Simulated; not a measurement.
# Ta2Mo: what a guessed cell relaxes into, part 2 of 4

Aim: relax a trial structure of Ta2Mo and see where it ends.

DFT PBE, scalar-relativistic, plane waves, PAW. The steps go on from the part before.

### 3 A loose first relaxation

Contents of input.yaml:

```yaml
crystal:
  lattice:
    - [3.72969861, 0.0, 0.0]
    - [0.0, 3.72969861, 0.0]
    - [0.0, 0.0, 3.93736971]
  atoms:
    - { symbol: Ta, position: [0.5, 0.0, 0.0] }
    - { symbol: Ta, position: [0.0, 0.5, 0.0] }
    - { symbol: Mo, position: [0.0, 0.0, 0.0] }
basis:
  ecutwfc: 420
kpoints:
  mp_grid: { grid: [6, 6, 4] }
hamiltonian:
  xc: pbe
scf:
  occupations: { method: gaussian, width: 0.1 }
  lower_state_search: "off"
output:
  forces: true
  stress: true
  eigenvalues: true
relax:
  adjacent_minimum: "off"
  f_tol: 0.04
  max_steps: 70
  cell: { stress_tol: 0.4 }
```

Command:

```bash
$ dft run input.yaml --threads 1 --pin off --max-ram 2560MiB --backend cpu --events-out ev --progress --plain --runs-dir out
```

The log of the run:

```text
Warning: RAYON_NUM_THREADS=1 ignored (pool sized by the plan → 1); use --threads N
Engine: dft, x86_64-unknown-linux-gnu
Pseudopotentials: kind: paw
Pseudopotential: Ta, paw, valence charge 13, recommended cutoff 420 eV (normal), Ta.paw
Pseudopotential: Mo, paw, valence charge 14, recommended cutoff 420 eV (normal), Mo.paw
Functional definition: PBE
  parameter kappa = 0.804
  parameter beta = 0.06672455060314922
  exchange = pbe_x(kappa = kappa, mu = beta*pi^2/3)
  correlation = pbe_c(beta = beta)
Crystal: 3 atoms, lattice volume = 54.771 Å³
Basis set: ecut = 420 eV, 1053 PW (Γ), exchange–correlation on 50×50×54 points (8 copies of the dense FFT grid, shifted against one another)
Bands: 24, of which v1, the nominal top of the filled ones, is band 20 counted from 1 (19 counted from 0)
Symmetry: 16 space group operations
Space group: P4/mmm (ITA 123), of the structure as read, at distance tolerance 3.8e-5 Å
k-points: 30 of 144
Non-local potential: Ta, projectors of the file, l = 0: 3, l = 1: 2, l = 2: 2, l = 3: 1
Non-local potential: Mo, projectors of the file, l = 0: 3, l = 1: 2, l = 2: 2, l = 3: 1
PAW form: soft (Blöchl's): semilocal exchange-correlation on the pseudo side does not see the compensation charge
PAW one-centre angular grid: Ta, 590 points (default); XC on 64 Gauss nodes
PAW one-centre angular grid: Mo, 590 points (default); XC on 64 Gauss nodes
Initial density: superposition of atomic densities (neutral atoms: chi_scale 0, normalization atom), corrected by the library's trained network
Initial wavefunctions: pseudopotential atomic-orbital guess
Functional: x = pbe(κ = 0.804, μ = 0.2195149727645171), c = pbe(β = 0.06672455060314922)
SCF iter   1: F=—  HF=-24792.408162 eV  |F-HF|=—  |Δ(HF+E_count)|=         —  Δρ=5.30e-2  dr2=1.88e0  ethr=1.77e-3  ⟨swp⟩=5.7  Hψ=3343  notcnv=0
preconditioner: auto → LDOS  [metal: Δε(μ)=0.021 eV  Ē_g=6.174 eV  σ=0.100 eV  W_gap=0.12  n_scr=18 (ndim 8)  ℏωp=20.1 eV  f_vac=0.015  D(μ)=3.28/eV (n_scr^D=28)  β→1.0]
SCF iter   2: F=—  HF=-24792.257605 eV  |F-HF|=—  |Δ(HF+E_count)|=   1.51e-1  Δρ=3.70e-2  dr2=8.06e-1  ethr=1.77e-3  ⟨swp⟩=3.0  Hψ=1698  notcnv=0  defer=7
preconditioner: auto → Kerker (q_TF=auto, 2.589 Å⁻¹)  [metal: Δε(μ)=0.038 eV  Ē_g=5.909 eV  σ=0.100 eV  W_gap=0.21  n_scr=18 (ndim 8)  ℏωp=20.1 eV  f_vac=0.001  D(μ)=3.46/eV (n_scr^D=32)  β→0.5]
SCF iter   3: F=—  HF=-24792.089530 eV  |F-HF|=—  |Δ(HF+E_count)|=   1.68e-1  Δρ=8.68e-3  dr2=3.54e-2  ethr=1.77e-3  ⟨swp⟩=2.2  Hψ=1193  notcnv=0  defer=7
SCF iter   4: F=—  HF=-24792.092425 eV  |F-HF|=—  |Δ(HF+E_count)|=   2.90e-3  Δρ=2.44e-3  dr2=3.26e-3  ethr=8.86e-5  ⟨swp⟩=2.2  Hψ=1173  notcnv=0  defer=7
SCF iter   5: F=—  HF=-24792.092137 eV  |F-HF|=—  |Δ(HF+E_count)|=   2.88e-4  Δρ=8.11e-4  dr2=4.05e-4  ethr=8.15e-6  ⟨swp⟩=2.4  Hψ=1147  notcnv=0  defer=7
SCF iter   6: F=—  HF=-24792.092118 eV  |F-HF|=—  |Δ(HF+E_count)|=   1.97e-5  Δρ=1.90e-4  dr2=2.35e-5  ethr=1.01e-6  ⟨swp⟩=2.2  Hψ=892  notcnv=0  defer=7
SCF iter   7: F=—  HF=-24792.092435 eV  |F-HF|=—  |Δ(HF+E_count)|=   3.17e-4  Δρ=5.17e-5  dr2=1.17e-6  ethr=5.88e-8  ⟨swp⟩=2.2  Hψ=974  notcnv=0  defer=7
SCF iter   8: F=-24792.092435 eV  HF=-24792.092435 eV  |F-HF|=4.86e-8  |Δ(HF+E_count)|=   3.92e-7  Δρ=1.12e-5  dr2=8.35e-8  ethr=2.50e-10  ⟨swp⟩=5.6  Hψ=3353  notcnv=0
SCF 1 converged in 8 iterations: F = -24792.092435 eV  dr2 = 8.35e-8
relax step   1: F+E_penalty+E_count = -24792.09243526 eV  Δ(F+E_penalty+E_count) = +0.000e0 eV  max|allowed force component| = 1.078e-29 eV/Å  Δτ_max = 0.0000 Å  P = +200.699 GPa  Ω = 54.771 Å³  (8 SCF iters, dr2 threshold 1.00e-7 eV, accepted)
Crystal: 3 atoms, lattice volume = 60.176 Å³
Basis set: ecut = 420 eV, 1189 PW (Γ), exchange–correlation on 50×50×54 points (8 copies of the dense FFT grid, shifted against one another)
Initial density: handed on by an earlier stage of this run
Initial wavefunctions: those handed on with the density
iter 1 solved again at ethr=1.84e-3 eV; its pass at ethr=3.10e-3 eV (dr2=7.34e-1 eV) is discarded
SCF iter   1: F=—  HF=-24800.485123 eV  |F-HF|=—  |Δ(HF+E_count)|=         —  Δρ=2.28e-2  dr2=7.30e-1  ethr=1.84e-3  ⟨swp⟩=1.0  Hψ=4559  notcnv=0
preconditioner: auto → Kerker (q_TF=auto, 2.549 Å⁻¹)  [metal: Δε(μ)=0.041 eV  Ē_g=5.157 eV  σ=0.100 eV  W_gap=0.23  n_scr=18 (ndim 8)  ℏωp=19.1 eV  f_vac=0.003  D(μ)=3.54/eV (n_scr^D=32)]
SCF iter   2: F=—  HF=-24800.362205 eV  |F-HF|=—  |Δ(HF+E_count)|=   1.23e-1  Δρ=9.12e-3  dr2=1.40e-1  ethr=1.82e-3  ⟨swp⟩=2.0  Hψ=1056  notcnv=0
SCF iter   3: F=—  HF=-24800.331337 eV  |F-HF|=—  |Δ(HF+E_count)|=   3.09e-2  Δρ=4.14e-3  dr2=2.61e-2  ethr=3.49e-4  ⟨swp⟩=1.4  Hψ=964  notcnv=0  defer=2
SCF iter   4: F=—  HF=-24800.323770 eV  |F-HF|=—  |Δ(HF+E_count)|=   7.57e-3  Δρ=1.22e-3  dr2=2.16e-3  ethr=6.52e-5  ⟨swp⟩=2.0  Hψ=928  notcnv=0  defer=2
SCF iter   5: F=—  HF=-24800.323541 eV  |F-HF|=—  |Δ(HF+E_count)|=   2.29e-4  Δρ=4.68e-4  dr2=1.58e-4  ethr=5.39e-6  ⟨swp⟩=2.0  Hψ=938  notcnv=0  defer=2
SCF iter   6: F=—  HF=-24800.323796 eV  |F-HF|=—  |Δ(HF+E_count)|=   2.55e-4  Δρ=1.20e-4  dr2=1.15e-5  ethr=3.94e-7  ⟨swp⟩=2.0  Hψ=949  notcnv=0  defer=2
SCF iter   7: F=—  HF=-24800.323803 eV  |F-HF|=—  |Δ(HF+E_count)|=   6.63e-6  Δρ=3.54e-5  dr2=1.37e-6  ethr=2.87e-8  ⟨swp⟩=2.2  Hψ=992  notcnv=0  defer=2
SCF iter   8: F=-24800.323804 eV  HF=-24800.323804 eV  |F-HF|=2.61e-8  |Δ(HF+E_count)|=   5.54e-7  Δρ=1.13e-5  dr2=1.45e-7  ethr=7.50e-10  ⟨swp⟩=7.0  Hψ=3113  notcnv=0
SCF 2 converged in 8 iterations: F = -24800.323804 eV  dr2 = 1.45e-7
relax step   2: F+E_penalty+E_count = -24800.32380361 eV  Δ(F+E_penalty+E_count) = -8.231e0 eV  max|allowed force component| = 3.550e-30 eV/Å  Δτ_max = 0.0000 Å  P = +123.336 GPa  Ω = 60.176 Å³  energy of the carried Pulay correction = -5.204e-3 eV  (8 SCF iters, dr2 threshold 3.00e-7 eV, accepted)
Crystal: 3 atoms, lattice volume = 65.453 Å³
Basis set: ecut = 420 eV, 1293 PW (Γ), exchange–correlation on 50×50×54 points (8 copies of the dense FFT grid, shifted against one another)
iter 1 solved again at ethr=8.24e-4 eV; its pass at ethr=3.10e-3 eV (dr2=3.30e-1 eV) is discarded
SCF iter   1: F=—  HF=-24805.847295 eV  |F-HF|=—  |Δ(HF+E_count)|=         —  Δρ=1.46e-2  dr2=3.28e-1  ethr=8.24e-4  ⟨swp⟩=1.0  Hψ=4549  notcnv=0
preconditioner: auto → Kerker (q_TF=auto, 2.513 Å⁻¹)  [metal: Δε(μ)=0.060 eV  Ē_g=4.586 eV  σ=0.100 eV  W_gap=0.32  n_scr=18 (ndim 8)  ℏωp=18.4 eV  f_vac=0.005  D(μ)=3.01/eV (n_scr^D=26)]
SCF iter   2: F=—  HF=-24805.803804 eV  |F-HF|=—  |Δ(HF+E_count)|=   4.35e-2  Δρ=7.55e-3  dr2=1.01e-1  ethr=8.21e-4  ⟨swp⟩=1.7  Hψ=755  notcnv=0
SCF iter   3: F=—  HF=-24805.778212 eV  |F-HF|=—  |Δ(HF+E_count)|=   2.56e-2  Δρ=2.29e-3  dr2=9.53e-3  ethr=2.52e-4  ⟨swp⟩=2.0  Hψ=926  notcnv=0
SCF iter   4: F=—  HF=-24805.776001 eV  |F-HF|=—  |Δ(HF+E_count)|=   2.21e-3  Δρ=7.94e-4  dr2=5.90e-4  ethr=2.38e-5  ⟨swp⟩=1.9  Hψ=1035  notcnv=0
SCF iter   5: F=—  HF=-24805.776097 eV  |F-HF|=—  |Δ(HF+E_count)|=   9.59e-5  Δρ=2.22e-4  dr2=4.24e-5  ethr=1.48e-6  ⟨swp⟩=2.0  Hψ=951  notcnv=0
SCF iter   6: F=—  HF=-24805.776212 eV  |F-HF|=—  |Δ(HF+E_count)|=   1.15e-4  Δρ=6.50e-5  dr2=4.73e-6  ethr=1.06e-7  ⟨swp⟩=2.0  Hψ=922  notcnv=0
SCF iter   7: F=—  HF=-24805.776214 eV  |F-HF|=—  |Δ(HF+E_count)|=   2.55e-6  Δρ=2.13e-5  dr2=5.45e-7  ethr=1.18e-8  ⟨swp⟩=2.0  Hψ=889  notcnv=0
SCF iter   8: F=-24805.776214 eV  HF=-24805.776214 eV  |F-HF|=1.04e-8  |Δ(HF+E_count)|=   1.25e-7  Δρ=5.68e-6  dr2=3.70e-8  ethr=7.50e-10  ⟨swp⟩=5.6  Hψ=2816  notcnv=0
the search or the solves at the SCF's close seem to have found levels that the self-consistency loop had missed (the run counts 1). By its estimate they hold under 1e-12 electrons; where the run keeps them, the occupations were computed again with them
SCF 3 converged in 8 iterations: F = -24805.776214 eV  dr2 = 3.70e-8
relax step   3: F+E_penalty+E_count = -24805.77621437 eV  Δ(F+E_penalty+E_count) = -5.452e0 eV  max|allowed force component| = 1.052e-30 eV/Å  Δτ_max = 0.0000 Å  P = +75.772 GPa  Ω = 65.453 Å³  energy of the carried Pulay correction = -9.938e-3 eV  (8 SCF iters, dr2 threshold 3.00e-7 eV, accepted)
[... from here on, the SCF cycles and remarks between the steps are left out ...]
relax step   4: F+E_penalty+E_count = -24809.44230327 eV  Δ(F+E_penalty+E_count) = -3.666e0 eV  max|allowed force component| = 8.546e-31 eV/Å  Δτ_max = 0.0000 Å  P = +44.090 GPa  Ω = 70.187 Å³  energy of the carried Pulay correction = -1.402e-2 eV  (8 SCF iters, dr2 threshold 3.00e-7 eV, accepted)
relax step   5: F+E_penalty+E_count = -24811.88227243 eV  Δ(F+E_penalty+E_count) = -2.440e0 eV  max|allowed force component| = 1.111e-29 eV/Å  Δτ_max = 0.0000 Å  P = +20.417 GPa  Ω = 73.417 Å³  energy of the carried Pulay correction = -1.698e-2 eV  (8 SCF iters, dr2 threshold 3.00e-7 eV, accepted)
relax step   6: F+E_penalty+E_count = -24813.10138013 eV  Δ(F+E_penalty+E_count) = -1.219e0 eV  max|allowed force component| = 6.705e-30 eV/Å  Δτ_max = 0.0000 Å  P = +8.660 GPa  Ω = 73.574 Å³  energy of the carried Pulay correction = -1.773e-2 eV  (7 SCF iters, dr2 threshold 3.00e-7 eV, accepted)
relax step   7: F+E_penalty+E_count = -24813.78162604 eV  Δ(F+E_penalty+E_count) = -6.802e-1 eV  max|allowed force component| = 4.273e-30 eV/Å  Δτ_max = 0.0000 Å  P = +3.493 GPa  Ω = 72.037 Å³  energy of the carried Pulay correction = -1.718e-2 eV  (8 SCF iters, dr2 threshold 3.00e-7 eV, accepted)
relax step   8: F+E_penalty+E_count = -24814.26065593 eV  Δ(F+E_penalty+E_count) = -4.790e-1 eV  max|allowed force component| = 4.010e-30 eV/Å  Δτ_max = 0.0000 Å  P = +1.696 GPa  Ω = 69.578 Å³  energy of the carried Pulay correction = -1.588e-2 eV  (7 SCF iters, dr2 threshold 3.00e-7 eV, accepted)
relax step   9: F+E_penalty+E_count = -24814.51096670 eV  Δ(F+E_penalty+E_count) = -2.503e-1 eV  max|allowed force component| = 1.545e-30 eV/Å  Δτ_max = 0.0000 Å  P = +3.687 GPa  Ω = 66.781 Å³  energy of the carried Pulay correction = -1.422e-2 eV  (7 SCF iters, dr2 threshold 3.00e-7 eV, accepted)
relax step  10: F+E_penalty+E_count = -24814.62548177 eV  Δ(F+E_penalty+E_count) = -1.145e-1 eV  max|allowed force component| = 1.275e-29 eV/Å  Δτ_max = 0.0000 Å  P = +2.971 GPa  Ω = 65.416 Å³  energy of the carried Pulay correction = -1.365e-2 eV  (7 SCF iters, dr2 threshold 3.00e-7 eV, accepted)
relax step  11: F+E_penalty+E_count = -24814.46389361 eV  Δ(F+E_penalty+E_count) = +1.616e-1 eV  max|allowed force component| = 6.968e-30 eV/Å  Δτ_max = 0.0000 Å  P = +2.970 GPa  Ω = 63.738 Å³  energy of the carried Pulay correction = -1.287e-2 eV  (8 SCF iters, dr2 threshold 3.00e-7 eV, rejected (line search))
relax step  12: F+E_penalty+E_count = -24814.66801136 eV  Δ(F+E_penalty+E_count) = -4.253e-2 eV  max|allowed force component| = 8.677e-30 eV/Å  Δτ_max = 0.0000 Å  P = -2.185 GPa  Ω = 66.868 Å³  energy of the carried Pulay correction = -1.498e-2 eV  (9 SCF iters, accepted)
relax step  13: F+E_penalty+E_count = -24814.67302080 eV  Δ(F+E_penalty+E_count) = -5.009e-3 eV  max|allowed force component| = 4.339e-30 eV/Å  Δτ_max = 0.0000 Å  P = +0.069 GPa  Ω = 65.697 Å³  energy of the carried Pulay correction = -1.415e-2 eV  (7 SCF iters, dr2 threshold 3.00e-7 eV, accepted)
relax step  14: F+E_penalty+E_count = -24814.67797242 eV  Δ(F+E_penalty+E_count) = -4.952e-3 eV  max|allowed force component| = 9.203e-30 eV/Å  Δτ_max = 0.0000 Å  P = +0.204 GPa  Ω = 65.841 Å³  energy of the carried Pulay correction = -1.420e-2 eV  (6 SCF iters, dr2 threshold 3.00e-7 eV, accepted)
relax step  15: F+E_penalty+E_count = -24815.06966678 eV  Δ(F+E_penalty+E_count) = -3.917e-1 eV  max|allowed force component| = 1.893e-29 eV/Å  Δτ_max = 0.0000 Å  P = +6.885 GPa  Ω = 65.841 Å³  stress off target by 1.03e1 GPa  SCF on the basis re-selected at this cell (its energy is not comparable with the rows above)  (8 SCF iters)
relax step  16: F+E_penalty+E_count = -24815.16785383 eV  Δ(F+E_penalty+E_count) = -9.819e-2 eV  max|allowed force component| = 4.207e-30 eV/Å  Δτ_max = 0.0000 Å  P = +1.388 GPa  Ω = 68.466 Å³  energy of the carried Pulay correction = -8.138e-4 eV  (6 SCF iters, dr2 threshold 3.00e-7 eV, accepted)
relax step  17: F+E_penalty+E_count = -24815.17532061 eV  Δ(F+E_penalty+E_count) = -7.467e-3 eV  max|allowed force component| = 2.104e-30 eV/Å  Δτ_max = 0.0000 Å  P = +0.172 GPa  Ω = 69.126 Å³  energy of the carried Pulay correction = -1.047e-3 eV  (6 SCF iters, dr2 threshold 3.00e-7 eV, accepted)
iter 1 solved again at ethr=1.01e-8 eV; its pass at ethr=3.10e-3 eV (dr2=4.03e-6 eV) is discarded
SCF iter   1: F=—  HF=-24815.176120 eV  |F-HF|=—  |Δ(HF+E_count)|=         —  Δρ=2.64e-4  dr2=1.87e-6  ethr=1.01e-8  ⟨swp⟩=4.1  Hψ=5569  notcnv=0
preconditioner: auto → Kerker (q_TF=auto, 2.491 Å⁻¹)  [metal: Δε(μ)=0.032 eV  Ē_g=3.416 eV  σ=0.100 eV  W_gap=0.18  n_scr=14 (ndim 8)  ℏωp=17.9 eV  f_vac=0.000  D(μ)=5.11/eV (n_scr^D=66)]
SCF iter   2: F=—  HF=-24815.176318 eV  |F-HF|=—  |Δ(HF+E_count)|=   1.98e-4  Δρ=1.35e-4  dr2=4.96e-7  ethr=4.69e-9  ⟨swp⟩=1.7  Hψ=746  notcnv=0
SCF iter   3: F=—  HF=-24815.176378 eV  |F-HF|=—  |Δ(HF+E_count)|=   5.99e-5  Δρ=3.20e-6  dr2=5.98e-9  ethr=1.24e-9  ⟨swp⟩=2.4  Hψ=1317  notcnv=0
iter 4 did not close the SCF: its close was put off for the readings that it lacked (scf_convergence_deferred on its scf_iter line)
SCF iter   4: F=-24815.176378 eV  HF=-24815.176378 eV  |F-HF|=2.55e-10  |Δ(HF+E_count)|=   3.23e-9  Δρ=1.15e-6  dr2=1.46e-9  ethr=1.49e-11  ⟨swp⟩=1.4  Hψ=744  notcnv=0
iter 5 did not close the SCF: its close was put off for the readings that it lacked (scf_convergence_deferred on its scf_iter line)
SCF iter   5: F=-24815.176378 eV  HF=-24815.176378 eV  |F-HF|=6.91e-11  |Δ(HF+E_count)|=  2.18e-10  Δρ=5.72e-7  dr2=4.46e-10  ethr=3.66e-12  ⟨swp⟩=1.0  Hψ=721  notcnv=0
SCF iter   6: F=-24815.176378 eV  HF=-24815.176378 eV  |F-HF|=2.55e-11  |Δ(HF+E_count)|=  4.37e-11  Δρ=1.99e-7  dr2=6.94e-11  ethr=1.12e-12  ⟨swp⟩=2.4  Hψ=2143  notcnv=0
SCF 18 converged in 6 iterations: F = -24815.176378 eV  dr2 = 6.94e-11
relax step  18: F+E_penalty+E_count = -24815.17637789 eV  Δ(F+E_penalty+E_count) = -1.057e-3 eV  max|allowed force component| = 2.169e-30 eV/Å  Δτ_max = 0.0000 Å  P = +0.168 GPa  Ω = 69.126 Å³  stress off target by 3.08e-1 GPa  SCF on the basis re-selected at this cell (its energy is not comparable with the rows above)  (6 SCF iters)
basis re-selected at this cell: Δ(F+E_penalty+E_count) = -1.057e-3 eV, ΔP = -0.004 GPa vs the last step (what re-selecting the basis moved, of the pressure what is left beyond the Pulay correction that the steps carried, after the strain that the cell walked since its last selection, with what the two solves' SCF thresholds leave and, on support functions, any second-order correction that the steps lacked; it is no measure of the basis error at this ecutwfc). This SCF's stress stands 3.08e-1 GPa from its target on what of the cell is left free (relax.cell.stress_tol is 4.00e-1 GPa) and its largest allowed force component is 2.17e-30 eV/Å (relax.f_tol is 4.00e-2 eV/Å): within both
SCF converged after 6 iterations
Free energy (F): -24815.176378 eV
Harris-Foulkes:  -24815.176378 eV  (|F-HF|=2.55e-11)
Internal energy: -24815.150820 eV  (E = F + TS)
E sigma→0 (E₀):  -24815.163599 eV
Entropy (-TS):   -0.025558 eV (-8.519 meV/atom)
Fermi energy:    14.000457 eV
--- Per-component energies (eV) ---
  E_band       = -500.020664
  E_kinetic    = 1170.945123
  E_local      = -3160.987961  (includes V_loc(G=0)·N_el)
  E_nonlocal   = 176.480652
  E_hartree    = 1157.873855
  E_xc         = -616.190693
  E_vxc        = -631.509225  (∫ρ·V_xc dr)
  E_paw        = -19995.333074  (= ΣΔE_a)
  E_vpaw       = -370.697588  (= ΣTr[D̂ρ^β])
  E_aug_tail   = 0.000378  (compensation charges beyond the density's cutoff)
  E_ewald      = -3547.939099
  E_smearing   = -0.025558  (= −TS)
  E_closure    = -0.000000  (closes the sum)
  Σ components = -24815.176378   (vs F -24815.176378, Δ=0.00e0)
--- Forces (eV/Å), atoms counted from 1 ---
  atom   1  Ta     0.00000000     0.00000000     0.00000000
  atom   2  Ta    -0.00000000     0.00000000     0.00000000
  atom   3  Mo     0.00000000    -0.00000000     0.00000000
  max |Σ_I F_I| component: 2.96e-30 eV/Å
--- Stress (GPa, compression-positive) ---
        0.308305       0.000000       0.000000
        0.000000       0.308305       0.000000
        0.000000       0.000000      -0.111912
  P = ⅓ Tr σ = 0.1682 GPa (1.682 kbar)
--- Band table (eV; the first three rows and the last of 30) ---
  k-point 0: bands = ["-54.2852", "-54.2780", "-46.6402", "-21.8378", "-21.8378", "-20.8385", "-20.8385", "-20.3116", "-20.1076", "-20.0103", "-19.8220", "-19.8220", "7.1716", "9.6264", "9.6843", "10.3061", "10.7866", "11.6082", "12.1800", "14.6581", "14.6581", "14.7187", "14.7187", "16.4986"]
  k-point 1: bands = ["-54.2354", "-54.2284", "-46.5771", "-21.7543", "-21.7543", "-20.9367", "-20.7708", "-20.7671", "-20.7671", "-20.5830", "-19.7729", "-19.7729", "8.7765", "10.2944", "10.2958", "10.9073", "10.9073", "11.8092", "12.9095", "13.9696", "14.4566", "14.4566", "15.1046", "16.8262"]
  k-point 2: bands = ["-54.1852", "-54.1784", "-46.5132", "-21.6691", "-21.6691", "-21.5354", "-21.3819", "-21.0992", "-20.6943", "-20.6943", "-19.7231", "-19.7231", "9.2346", "9.2346", "10.3758", "10.7567", "11.0467", "12.8723", "12.8723", "13.6901", "14.0784", "16.4023", "16.4023", "17.1824"]
  k-point 29: bands = ["-54.1810", "-54.1810", "-46.5196", "-21.3927", "-21.3927", "-21.2400", "-20.7689", "-20.7689", "-20.7444", "-20.7377", "-20.6914", "-20.6633", "10.6716", "11.2486", "11.2486", "11.3097", "12.9116", "13.3458", "13.3806", "13.3806", "13.5599", "14.1009", "14.7235", "15.4885"]
--- Relaxed structure (16 steps of the walk, 15 accepted, 2 SCFs on fresh bases) ---
  F+E_penalty+E_count = -24815.17637789 eV   max|allowed force component| = 2.169e-30 eV/Å   (the final SCF, on the basis selected at the relaxed cell)
  cell:  # Å, volume = 69.1257 Å³
    - [5.059257046494557, 8.281032520732551e-33, -5.121709264250361e-33]
    - [7.524449963520728e-33, 5.059257046494557, -7.328793207239812e-33]
    - [-6.0558394371545224e-33, -7.73686332393485e-33, 2.7006357827693055]
  atoms:
    - { symbol: Ta, position: [0.5, -2.1114488043723744e-34, -9.688047240505723e-35] }
    - { symbol: Ta, position: [3.8692017524359057e-35, 0.5, 4.39984052052499e-35] }
    - { symbol: Mo, position: [-7.626832827532017e-35, 2.6070926085980573e-34, 5.288206719980704e-35] }
```

Run time: 29 s. Hardware: 1 thread of Intel Xeon 6975P-C (Granite Rapids), shared host; peak memory 0.43 GiB.

The steps of the relaxation:

```csv
step,energy from step 1 (eV/cell),largest force component (eV/Å),pressure (GPa),volume (Å³)
1,0.0000,0.0000,200.70,54.77
2,-8.2314,0.0000,123.34,60.18
3,-13.6838,0.0000,75.77,65.45
4,-17.3499,0.0000,44.09,70.19
5,-19.7898,0.0000,20.42,73.42
6,-21.0089,0.0000,8.66,73.57
7,-21.6892,0.0000,3.49,72.04
8,-22.1682,0.0000,1.70,69.58
9,-22.4185,0.0000,3.69,66.78
10,-22.5330,0.0000,2.97,65.42
11,-22.3715,0.0000,2.97,63.74
12,-22.5756,0.0000,-2.19,66.87
13,-22.5806,0.0000,0.07,65.70
14,-22.5855,0.0000,0.20,65.84
15,-22.9772,0.0000,6.89,65.84
16,-23.0754,0.0000,1.39,68.47
17,-23.0829,0.0000,0.17,69.13
18,-23.0839,0.0000,0.17,69.13
```

Step 1 is the start. Steps 15, 18 each repeat the geometry before them on a plane-wave basis chosen anew, so the energy can jump there without any move. Step 11 was tried and not accepted.

|  | before | after | change |
| --- | --- | --- | --- |
| a (Å) | 3.730 | 5.059 | +35.6 % |
| b (Å) | 3.730 | 5.059 | +35.6 % |
| c (Å) | 3.937 | 2.701 | -31.4 % |
| volume (Å³/atom) | 18.26 | 23.04 | +26.2 % |
| shortest distance (Å) | 1.865 | 2.530 | +35.6 % |
| space group (0.01 Å) | P4/mmm | P4/mmm | same |

Forces and stress were held to the start's 16 operations: a distortion of lower symmetry was not tested.

[end of part 2 of 4]
